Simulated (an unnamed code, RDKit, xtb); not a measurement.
**C5H11NO: which of the isomers drawn lies lowest?**

Which of a sample of isomers of C5H11NO is the most stable in the gas at 298.15 K, and what are its properties? The sample is small against all isomers, and the most stable one of this formula need not be in it.

Plan: many cheap relaxations first (GFN2-xTB), then density-functional screening, relaxation at PBE0-D3(BJ)/def2-SVP, vibrations (at GFN2-xTB) and a final energy. The numbers are computed, not measured.

### 1 Drawing up candidates

Isomers were taken from a list of plausible structures; this is a sample, not all of them. That gives 14 candidates.

```csv
label,SMILES,spin
c144,CC(C)N(C)C=O,singlet
c171,C/N=C\CCOC,singlet
c174,CCCCC(N)=O,singlet
c414,C=NCCCCO,singlet
c518,CCC/N=C/OC,singlet
c661,CCNC(=O)CC,singlet
c726,CCC(=N)COC,singlet
c780,CCCC(=O)NC,singlet
c799,CNCCC(C)=O,singlet
c821,COCN=C(C)C,singlet
c918,CCC(=O)CCN,singlet
c959,CCN(C)C(C)=O,singlet
c962,CC(C)(C)C(N)=O,singlet
c989,CO/C(C)=C/CN,singlet
```

Candidates are built by distance geometry, with a force field where one applies, in up to four conformers (letters a to d).

### 2 Cheap relaxation of all starts

All 43 starts are relaxed the same way. One of them, c989b (taken from a list of plausible isomers, embedded by distance geometry and MMFF94), in full:

Input file start.xyz:

```xyz
18
c989b
C      0.183665     1.481202    -0.329910
C     -0.207682    -0.884289    -0.009617
C      0.302369    -2.220100    -0.440502
C     -1.190636    -0.690041     0.888754
C     -2.045744    -1.766985     1.578265
N     -1.699821    -1.836549     2.941744
O      0.510108     0.136756    -0.657547
H      0.803658     2.169490    -0.904862
H     -0.871104     1.703709    -0.624322
H      0.333567     1.719072     0.722742
H      0.061712    -2.997753     0.258788
H      1.410504    -2.184437    -0.536552
H     -0.140704    -2.475463    -1.432850
H     -1.500858     0.299200     1.170521
H     -1.887093    -2.697634     1.044825
H     -3.095685    -1.488018     1.425455
H     -0.697474    -2.087170     3.010933
H     -1.825792    -0.943636     3.416127
```

Started as:

```bash
xtb start.xyz --gfn 2 --opt
```

Log, shortened:

```text
* xtb version 6.7.1
[...]
          :  # basis functions                  39          :
[...]
          :  # electrons                        42          :
[...]
          :  Hamiltonian                  GFN2-xTB          :
[...]
          :  net charge                          0          :
          :  unpaired electrons                  0          :
[...]
   *** convergence criteria satisfied after 10 iterations ***
[...]
   *** GEOMETRY OPTIMIZATION CONVERGED AFTER 22 ITERATIONS ***
[...]
   *** convergence criteria satisfied after 3 iterations ***
[...]
         ::                     SUMMARY                     ::
         :::::::::::::::::::::::::::::::::::::::::::::::::::::
         :: total energy             -23.262526695912 Eh    ::
         :: gradient norm              0.000253904980 Eh/a0 ::
         :: HOMO-LUMO gap              4.712315752616 eV    ::
         ::.................................................::
         :: SCC energy               -23.559925174333 Eh    ::
         :: -> isotropic ES            0.027652641894 Eh    ::
         :: -> anisotropic ES          0.004668740641 Eh    ::
         :: -> anisotropic XC          0.011730669611 Eh    ::
         :: -> dispersion             -0.010709584757 Eh    ::
         :: repulsion energy           0.297398478422 Eh    ::
         :: add. restraining           0.000000000000 Eh    ::
         :: total charge              -0.000000000000 e     ::
         :::::::::::::::::::::::::::::::::::::::::::::::::::::
[...]
        21        2.0000           -0.3596666              -9.7870 (HOMO)
        22                         -0.1864922              -5.0747 (LUMO)
[...]
     #   Z          covCN         q      C6AA      α(0)
     1   6          3.643     0.038    20.269     6.472
     2   6          2.834     0.131    25.124     8.214
     3   6          3.756    -0.117    22.797     6.808
     4   6          2.888    -0.115    30.916     9.116
     5   6          3.735     0.016    20.386     6.444
     6   7          2.628    -0.342    28.800     7.970
     7   8          1.705    -0.277    18.599     5.823
     8   1          0.925     0.058     2.218     2.329
     9   1          0.924     0.038     2.482     2.464
    10   1          0.924     0.036     2.507     2.476
    11   1          0.925     0.053     2.288     2.366
    12   1          0.925     0.062     2.172     2.305
    13   1          0.925     0.054     2.268     2.355
    14   1          0.926     0.024     2.673     2.557
[...]
molecular dipole:
                 x           y           z       tot (Debye)
 q only:        0.070       0.223      -0.077
   full:        0.221       0.586      -0.096       1.610
molecular quadrupole (traceless):
[...]
          | TOTAL ENERGY              -23.262526695912 Eh   |
          | GRADIENT NORM               0.000253904980 Eh/α |
          | HOMO-LUMO GAP               4.712315752616 eV   |
           -------------------------------------------------
[...]
```

Hardware: 4 threads of Arm Neoverse V1, shared host.

### 3 What the search left

43 of the 43 relaxations converged; 1 ended on a minimum already found. 42 distinct structures remain, the lowest 22 here:

```csv
label,start,SMILES after,spin,energy (kcal/mol)
c959a,drawn,CCN(C)C(C)=O,singlet,0.0
c144a,drawn,CC(C)N(C)C=O,singlet,2.7
c661b,drawn,CCNC(=O)CC,singlet,2.7
c144b,drawn,CC(C)N(C)C=O,singlet,2.8
c144c,drawn,CC(C)N(C)C=O,singlet,3.3
c144d,drawn,CC(C)N(C)C=O,singlet,3.6
c962a,drawn,CC(C)(C)C(N)=O,singlet,3.7
c780b,drawn,CCCC(=O)NC,singlet,4.2
c780a,drawn,CCCC(=O)NC,singlet,4.2
c174a,drawn,CCCCC(N)=O,singlet,5.8
c174b,drawn,CCCCC(N)=O,singlet,5.8
c174c,drawn,CCCCC(N)=O,singlet,6.3
c174d,drawn,CCCCC(N)=O,singlet,6.4
c518a,drawn,CCC/N=C/OC,singlet,18.8
c518b,drawn,CCC/N=C/OC,singlet,20.4
c799b,drawn,CNCCC(C)=O,singlet,24.1
c821a,drawn,COCN=C(C)C,singlet,24.6
c799c,drawn,CNCCC(C)=O,singlet,25.1
c799a,drawn,CNCCC(C)=O,singlet,25.2
c821c,drawn,COCN=C(C)C,singlet,25.2
c821b,drawn,COCN=C(C)C,singlet,25.9
c799d,drawn,CNCCC(C)=O,singlet,26.1
```

### 4 Second filter: single points

A choice of the minima (the low ones first, few conformers of a pattern, up to a cap) and the lowest that fell apart get a single point at r2SCAN-D4/def2-SVP on the tight-binding geometry, and one at HF/STO-3G for comparison. The lowest singlets are also tried as triplets at the same geometry (label ending in t). Within 60 kcal/mol but not screened, among others: c144c, c144d, c174c, c174d, c799a, c821b, c799d, c918d, c918c, c918a and 16 more. The first, c959a:

Input file input.yaml:

```yaml
crystal:
  periodic: [false, false, false]
  atoms:
    - symbol: C
      position_ang: [-1.985517, 2.511387, -0.942027]
    - symbol: C
      position_ang: [-1.895851, 1.012522, -0.669698]
    - symbol: C
      position_ang: [0.348994, 0.572612, -1.601139]
    - symbol: C
      position_ang: [-0.114729, 0.304243, 0.805393]
    - symbol: C
      position_ang: [1.342635, -0.075490, 0.956878]
    - symbol: "N"
      position_ang: [-0.530605, 0.572819, -0.458105]
    - symbol: O
      position_ang: [-0.870323, 0.352030, 1.757453]
    - symbol: H
      position_ang: [-1.450086, 2.777846, -1.850652]
    - symbol: H
      position_ang: [-1.559732, 3.065013, -0.109163]
    - symbol: H
      position_ang: [-3.026102, 2.802577, -1.056015]
    - symbol: H
      position_ang: [-2.324195, 0.448374, -1.504980]
    - symbol: H
      position_ang: [-2.445982, 0.770804, 0.241784]
    - symbol: H
      position_ang: [1.016151, 1.440698, -1.603089]
    - symbol: H
      position_ang: [-0.254566, 0.600960, -2.506897]
    - symbol: H
      position_ang: [0.957384, -0.331963, -1.626534]
    - symbol: H
      position_ang: [1.990439, 0.696178, 0.548189]
    - symbol: H
      position_ang: [1.546788, -1.014363, 0.446383]
    - symbol: H
      position_ang: [1.552380, -0.198982, 2.015571]
basis:
  gaussian:
    orbitals: def2-SVP
hamiltonian:
  xc: {name: r2SCAN}
  dispersion: d4
scf:
  lower_state_search: "off"
```

Started as:

```bash
dft run input.yaml --threads 4 --pin off --max-ram 8700MiB --events-out events.jsonl --progress --plain --runs-dir runs
```

Log, shortened:

```text
Warning: RAYON_NUM_THREADS=4 ignored (pool sized by the plan → 4); use --threads N
Functional definition: r2SCAN
  name "r2SCAN"
[...]
1743 factors; their error is unknown
[...]
mean field -8890.20501317 eV, -326.7090082366 hartree, gradient 8.4e-6 eV, S^2 0.000000; 0 other end points of the search recorded, 0 dependent functions left out
reference -8890.20502427 eV, -326.7090086445 hartree; 28, 28 occupied and 125, 125 virtual orbitals, 1743 factors
Total energy: -8890.31178311 eV, -326.7129319596 hartree
Checks for a lower state left out: stability, starts, cluster_reference, orbital_swaps, neighbouring_geometries, increment
```

It took 2.1 s on 4 threads of Arm Neoverse V1, shared host; peak memory 0.21 GiB.

Relative energies in kcal/mol, each column from its lowest structure that stays in one piece:

```csv
label,SMILES,spin,GFN2-xTB,HF/STO-3G,r2SCAN-D4/def2-SVP
c962a,CC(C)(C)C(N)=O,singlet,3.7,3.2,0.0
c174b,CCCCC(N)=O,singlet,5.8,1.8,1.3
c174a,CCCCC(N)=O,singlet,5.8,1.2,1.9
c661b,CCNC(=O)CC,singlet,2.7,0.0,3.6
c780b,CCCC(=O)NC,singlet,4.2,2.6,4.8
c780a,CCCC(=O)NC,singlet,4.2,1.5,5.5
c959a,CCN(C)C(C)=O,singlet,0.0,3.4,10.2
c144b,CC(C)N(C)C=O,singlet,2.8,7.0,12.1
c144a,CC(C)N(C)C=O,singlet,2.7,7.1,12.2
c918b,CCC(=O)CCN,singlet,26.4,8.7,21.5
c799b,CNCCC(C)=O,singlet,24.1,11.5,29.7
c799c,CNCCC(C)=O,singlet,25.1,11.6,30.1
c518a,CCC/N=C/OC,singlet,18.8,12.2,33.5
c518b,CCC/N=C/OC,singlet,20.4,13.2,35.8
c821c,COCN=C(C)C,singlet,25.2,18.0,42.7
c821a,COCN=C(C)C,singlet,24.6,18.9,43.9
c962at,CC(C)(C)C(N)=O,triplet,–,–,120.7
c174bt,CCCCC(N)=O,triplet,–,–,124.8
```

Measured from c962a, GFN2-xTB misplaces c821a by 23 kcal/mol against r2SCAN-D4/def2-SVP, so minima dropped on its energies alone could hide the lowest isomer.

### 5 Refinement at PBE0-D3(BJ)/def2-SVP

7 candidates are relaxed at PBE0-D3(BJ)/def2-SVP (chosen among the lowest in one piece, one conformer a pattern). The first, c962a:

Input file input.yaml:

```yaml
crystal:
  periodic: [false, false, false]
  atoms:
    - {symbol: C, position_ang: [-0.820501, 0.988285, -0.639477]}
    - {symbol: C, position_ang: [-1.355878, -0.398701, -0.996628]}
    - {symbol: C, position_ang: [-1.937239, -0.371974, -2.414269]}
    - {symbol: C, position_ang: [-2.430780, -0.808084, 0.016251]}
    - {symbol: C, position_ang: [-0.191070, -1.397613, -0.934762]}
    - {symbol: "N", position_ang: [-0.516557, -2.675993, -1.240427]}
    - {symbol: O, position_ang: [0.939820, -1.091485, -0.633735]}
    - {symbol: H, position_ang: [-1.621663, 1.723383, -0.667046]}
    - {symbol: H, position_ang: [-0.044976, 1.283583, -1.341332]}
    - {symbol: H, position_ang: [-0.383437, 0.977323, 0.355160]}
    - {symbol: H, position_ang: [-2.707829, 0.393708, -2.480103]}
    - {symbol: H, position_ang: [-2.385063, -1.324735, -2.688139]}
    - {symbol: H, position_ang: [-1.159062, -0.137512, -3.137502]}
    - {symbol: H, position_ang: [-2.000067, -0.891110, 1.011778]}
    - {symbol: H, position_ang: [-2.887528, -1.761770, -0.240817]}
    - {symbol: H, position_ang: [-3.215741, -0.054913, 0.044172]}
    - {symbol: H, position_ang: [0.209439, -3.372198, -1.213160]}
    - {symbol: H, position_ang: [-1.444562, -2.958532, -1.493745]}
basis:
  gaussian:
    orbitals: def2-SVP
hamiltonian:
  xc: pbe0
  dispersion: d3bj
relax:
  f_tol: 0.006
scf:
  lower_state_search: "off"
```

Started as:

```bash
dft run input.yaml --threads 4 --pin off --max-ram 8700MiB --events-out events.jsonl --progress --plain --runs-dir runs
```

Log, shortened:

```text
Warning: RAYON_NUM_THREADS=4 ignored (pool sized by the plan → 4); use --threads N
[...]
Functional definition: PBE0
  name "PBE0"
[...]
1747 factors; integrals over basis functions are off by at most 3.1e-4 eV
[...]
mean field -8885.57077751 eV, -326.5387032174 hartree, gradient 5.4e-6 eV, S^2 0.000000; 0 other end points of the search recorded, 0 dependent functions left out
[...]
reference -8885.57080528 eV, -326.5387042378 hartree; 28, 28 occupied and 125, 125 virtual orbitals, 1747 factors
relax step   1: F+E_penalty+E_count = -8885.95140302 eV  Δ(F+E_penalty+E_count) = +0.000e0 eV  max|allowed force component| = 5.759e-1 eV/Å  Δτ_max = 0.0000 Å  (15 SCF iters, accepted)
[...]
relax step   4: F+E_penalty+E_count = -8885.98571797 eV  Δ(F+E_penalty+E_count) = -1.932e-4 eV  max|allowed force component| = 1.229e-2 eV/Å  Δτ_max = 0.0065 Å  (14 SCF iters, accepted)
[...]
Atom 9 at    -0.363391     0.980184     0.368806 Å, force    -0.000047    -0.000156    -0.001132 eV/Å
Atom 10 at    -2.735422     0.390552    -2.476371 Å, force    -0.000097     0.000182     0.002161 eV/Å
Atom 11 at    -2.383739    -1.333622    -2.701959 Å, force    -0.000131     0.000797    -0.000943 eV/Å
Atom 12 at    -1.169377    -0.114720    -3.155397 Å, force     0.000321    -0.000800     0.000259 eV/Å
Atom 13 at    -2.021293    -0.863880     1.033250 Å, force     0.000491    -0.001031    -0.000935 eV/Å
Atom 14 at    -2.884335    -1.779760    -0.224671 Å, force    -0.000547    -0.000209     0.001321 eV/Å
Atom 15 at    -3.244925    -0.059540     0.020929 Å, force     0.000300     0.000367    -0.001656 eV/Å
Atom 16 at     0.223025    -3.382553    -1.214596 Å, force    -0.000332     0.002788    -0.000871 eV/Å
Atom 17 at    -1.445711    -2.972419    -1.494776 Å, force    -0.001452    -0.002854     0.000100 eV/Å
Dipole moment:    -0.613122    -0.359645    -0.196008 e Å
Checks for a lower state left out: stability, starts, cluster_reference, orbital_swaps, neighbouring_geometries, increment
```

Run time: 14 s. Hardware: 4 threads of Arm Neoverse V1, shared host; peak memory 0.42 GiB.

Energy change by step (eV): 0.0000, -0.0314, -0.0341, -0.0343, -0.0343.

After the run. Some bond lengths: C1–C2 1.525 Å, C2–C3 1.534 Å, C2–C4 1.534 Å, C2–C5 1.540 Å, C5–N6 1.360 Å, C5–O7 1.214 Å, C1–H8 1.101 Å, C1–H9 1.099 Å, C1–H10 1.099 Å, C3–H11 1.101 Å, C3–H12 1.101 Å, C3–H13 1.101 Å, C4–H14 1.101 Å, C4–H15 1.101 Å, C4–H16 1.101 Å, N6–H17 1.011 Å. Some angles: C1–C2–C3 109.8°, C1–C2–C4 109.7°, C1–C2–C5 108.2°, C3–C2–C4 110.1°, C3–C2–C5 109.6°, C4–C2–C5 109.5°, C2–C5–N6 115.5°, C2–C5–O7 122.8°, N6–C5–O7 121.7°, C2–C1–H8 110.1°.

### 6 Ranking at PBE0-D3(BJ)/def2-SVP

```csv
label,spin,r2SCAN-D4/def2-SVP (kcal/mol),"PBE0-D3(BJ)/def2-SVP, relaxed (kcal/mol)",time
c962a,singlet,0.0,0.0,14 s
c174b,singlet,1.3,0.5,36 s
c661b,singlet,3.6,2.8,46 s
c780b,singlet,4.8,4.0,47 s
c959a,singlet,10.2,9.5,98 s
c144b,singlet,12.1,11.3,36 s
c918b,singlet,21.5,19.9,53 s
```

c962a: Some bond lengths: C1–C2 1.525 Å, C2–C3 1.534 Å, C2–C4 1.534 Å, C2–C5 1.540 Å, C5–N6 1.360 Å, C5–O7 1.214 Å, C1–H8 1.101 Å, C1–H9 1.099 Å, C1–H10 1.099 Å, C3–H11 1.101 Å, C3–H12 1.101 Å, C3–H13 1.101 Å, C4–H14 1.101 Å, C4–H15 1.101 Å, C4–H16 1.101 Å, N6–H17 1.011 Å. Some angles: C1–C2–C3 109.8°, C1–C2–C4 109.7°, C1–C2–C5 108.2°, C3–C2–C4 110.1°, C3–C2–C5 109.6°, C4–C2–C5 109.5°, C2–C5–N6 115.5°, C2–C5–O7 122.8°, N6–C5–O7 121.7°, C2–C1–H8 110.1°.

c174b: Some bond lengths: C1–C2 1.520 Å, C2–C3 1.523 Å, C3–C4 1.519 Å, C4–C5 1.521 Å, C5–N6 1.359 Å, C5–O7 1.214 Å, C1–H8 1.102 Å, C1–H9 1.102 Å, C1–H10 1.101 Å, C2–H11 1.105 Å, C2–H12 1.103 Å, C3–H13 1.103 Å, C3–H14 1.102 Å, C4–H15 1.104 Å, C4–H16 1.104 Å, N6–H17 1.011 Å. Some angles: C1–C2–C3 113.0°, C2–C3–C4 113.7°, C3–C4–C5 112.7°, C4–C5–N6 114.9°, C4–C5–O7 122.8°, N6–C5–O7 122.3°, C1–C2–H11 109.7°, C1–C2–H12 109.5°, C3–C2–H11 109.3°, C3–C2–H12 108.7°.

c661b: Some bond lengths: C1–C2 1.520 Å, C3–C4 1.520 Å, C4–C5 1.517 Å, C2–N6 1.443 Å, C3–N6 1.362 Å, C3–O7 1.216 Å, C1–H8 1.100 Å, C1–H9 1.102 Å, C1–H10 1.101 Å, C2–H11 1.103 Å, C2–H12 1.099 Å, N6–H13 1.011 Å, C4–H14 1.105 Å, C4–H15 1.103 Å, C5–H16 1.100 Å, C5–H17 1.100 Å. Some angles: C1–C2–N6 113.4°, C3–C4–C5 112.3°, C4–C3–N6 114.9°, C4–C3–O7 122.4°, N6–C3–O7 122.8°, C2–N6–C3 122.4°, C1–C2–H11 110.5°, C1–C2–H12 110.2°, N6–C2–H11 109.1°, N6–C2–H12 106.0°.

c780b: Some bond lengths: C1–C2 1.520 Å, C2–C3 1.521 Å, C3–C4 1.520 Å, C4–N6 1.361 Å, C5–N6 1.437 Å, C4–O7 1.217 Å, C1–H8 1.103 Å, C1–H9 1.100 Å, C1–H10 1.101 Å, C2–H11 1.101 Å, C2–H12 1.102 Å, C3–H13 1.104 Å, C3–H14 1.104 Å, N6–H15 1.010 Å, C5–H16 1.102 Å, C5–H17 1.103 Å. Some angles: C1–C2–C3 113.3°, C2–C3–C4 112.3°, C3–C4–N6 115.0°, C3–C4–O7 122.1°, N6–C4–O7 122.9°, C4–N6–C5 122.5°, C1–C2–H11 109.5°, C1–C2–H12 110.1°, C3–C2–H11 107.7°, C3–C2–H12 108.9°.

### 7 Harmonic analysis of the finalists

The lowest few in one piece go on as finalists. In this search the thermal terms come from GFN2-xTB at its own nearest minimum. The first, c962a:

Input file start.xyz:

```xyz
18
c962a
C     -0.807446     0.982683    -0.636201
C     -1.353218    -0.395625    -0.994996
C     -1.939988    -0.368453    -2.411609
C     -2.433297    -0.804019     0.014367
C     -0.189720    -1.402927    -0.937036
N     -0.511746    -2.688603    -1.242986
O      0.942495    -1.083132    -0.638090
H     -1.616025     1.729233    -0.665034
H     -0.018581     1.288263    -1.337410
H     -0.363391     0.980184     0.368806
H     -2.735422     0.390552    -2.476371
H     -2.383739    -1.333622    -2.701959
H     -1.169377    -0.114720    -3.155397
H     -2.021293    -0.863880     1.033250
H     -2.884335    -1.779760    -0.224671
H     -3.244925    -0.059540     0.020929
H      0.223025    -3.382553    -1.214596
H     -1.445711    -2.972419    -1.494776
```

Started as:

```bash
xtb start.xyz --gfn 2 --ohess tight
```

Log, shortened:

```text
* xtb version 6.7.1
[...]
          :  # basis functions                  39          :
[...]
          :  # electrons                        42          :
[...]
          :  Hamiltonian                  GFN2-xTB          :
[...]
          :  net charge                          0          :
          :  unpaired electrons                  0          :
[...]
   *** convergence criteria satisfied after 11 iterations ***
[...]
   *** GEOMETRY OPTIMIZATION CONVERGED AFTER 7 ITERATIONS ***
[...]
   *** convergence criteria satisfied after 3 iterations ***
[...]
         ::                     SUMMARY                     ::
         :::::::::::::::::::::::::::::::::::::::::::::::::::::
         :: total energy             -23.315152338325 Eh    ::
         :: gradient norm              0.000197632906 Eh/a0 ::
         :: HOMO-LUMO gap              4.962623370710 eV    ::
         ::.................................................::
         :: SCC energy               -23.622214877396 Eh    ::
         :: -> isotropic ES            0.043180373902 Eh    ::
         :: -> anisotropic ES          0.006281536460 Eh    ::
         :: -> anisotropic XC          0.009219132111 Eh    ::
         :: -> dispersion             -0.011885021193 Eh    ::
         :: repulsion energy           0.307062539071 Eh    ::
         :: add. restraining           0.000000000000 Eh    ::
         :: total charge               0.000000000000 e     ::
         :::::::::::::::::::::::::::::::::::::::::::::::::::::
[...]
        21        2.0000           -0.3849111             -10.4740 (HOMO)
        22                         -0.2025380              -5.5113 (LUMO)
[...]
molecular dipole:
                 x           y           z       tot (Debye)
 q only:       -1.167      -0.544      -0.344
   full:       -1.399      -0.748      -0.431       4.178
molecular quadrupole (traceless):
[...]
          | TOTAL ENERGY              -23.315152338326 Eh   |
          | TOTAL ENTHALPY            -23.149880855626 Eh   |
          | TOTAL FREE ENERGY         -23.192785829362 Eh   |
          | GRADIENT NORM               0.000197696875 Eh/α |
[...]
```

Hardware: 4 threads of Arm Neoverse V1, shared host.

### 8 Zero-point energy and free-energy terms

As xtb prints them, at 298.15 K, with its own treatment of low modes:

```csv
label,SMILES,spin,lowest mode (cm⁻¹),zero-point (kcal/mol),G − E (kcal/mol)
c962a,CC(C)(C)C(N)=O,singlet,28,97.3,76.8
c174b,CCCCC(N)=O,singlet,19,97.9,76.8
c661b,CCNC(=O)CC,singlet,20,97.7,76.4
c780b,CCCC(=O)NC,singlet,33,97.9,76.8
c959a,CCN(C)C(C)=O,singlet,67,97.6,76.7
c144b,CC(C)N(C)C=O,singlet,10,97.5,76.6
c918b,CCC(=O)CCN,singlet,19,97.6,76.5
```

### 9 The final energy

Each finalist gets a single point at CCSD(T)/def2-SVP + MP2/def2-TZVPP - MP2/def2-SVP.

c962a, CCSD(T)/def2-SVP:

Input file input.yaml:

```yaml
crystal:
  periodic: [false, false, false]
  atoms:
    - {symbol: C, position_ang: [-0.807446, 0.982683, -0.636201]}
    - {symbol: C, position_ang: [-1.353218, -0.395625, -0.994996]}
    - {symbol: C, position_ang: [-1.939988, -0.368453, -2.411609]}
    - {symbol: C, position_ang: [-2.433297, -0.804019, 0.014367]}
    - {symbol: C, position_ang: [-0.189720, -1.402927, -0.937036]}
    - {symbol: "N", position_ang: [-0.511746, -2.688603, -1.242986]}
    - {symbol: O, position_ang: [0.942495, -1.083132, -0.638090]}
    - {symbol: H, position_ang: [-1.616025, 1.729233, -0.665034]}
    - {symbol: H, position_ang: [-0.018581, 1.288263, -1.337410]}
    - {symbol: H, position_ang: [-0.363391, 0.980184, 0.368806]}
    - {symbol: H, position_ang: [-2.735422, 0.390552, -2.476371]}
    - {symbol: H, position_ang: [-2.383739, -1.333622, -2.701959]}
    - {symbol: H, position_ang: [-1.169377, -0.114720, -3.155397]}
    - {symbol: H, position_ang: [-2.021293, -0.863880, 1.033250]}
    - {symbol: H, position_ang: [-2.884335, -1.779760, -0.224671]}
    - {symbol: H, position_ang: [-3.244925, -0.059540, 0.020929]}
    - {symbol: H, position_ang: [0.223025, -3.382553, -1.214596]}
    - {symbol: H, position_ang: [-1.445711, -2.972419, -1.494776]}
basis:
  gaussian: {orbitals: def2-SVP}
correlation: {method: ccsd_t, frozen_orbitals: {"N": 1, C: 1, H: 0, O: 1}}
```

Started as:

```bash
dft run input.yaml --threads 4 --pin off --max-ram 8700MiB --events-out events.jsonl --progress --plain --runs-dir runs
```

Log, shortened:

```text
Warning: RAYON_NUM_THREADS=4 ignored (pool sized by the plan → 4); use --threads N
Functional definition: HF
  name "HF"
[...]
1572 factors; integrals over basis functions are off by at most 1.6e-3 eV
[...]
mean field -8839.41741793 eV, -324.8425985367 hartree, gradient 6.8e-6 eV, S^2 0.000000; 0 other end points of the search recorded, 0 dependent functions left out
7 core orbitals not correlated: weight in the atoms' cores, before any rotation towards them, 1.000 or more for the frozen orbitals, at most 0.000 for the correlated occupied ones
reference -8839.41741793 eV, -324.8425985367 hartree; 21, 21 occupied and 125, 125 virtual orbitals, 1572 factors
second order -28.86276041 eV of doubles, -0.00000000 eV of singles
cycle   1  -29.74473288 eV  change   -8.8e-1 eV  update   1.2e-1
[...]
cycle   9  -30.68319058 eV  change   -3.3e-6 eV  update   3.2e-5
perturbative correction -0.98187754 eV, -0.0360833341 hartree
Total energy: -8871.08248606 eV, -326.0062683270 hartree
```

It took 50 s on 4 threads of Arm Neoverse V1, shared host; peak memory 1.6 GiB.

(Continued in part 2 of 2.)
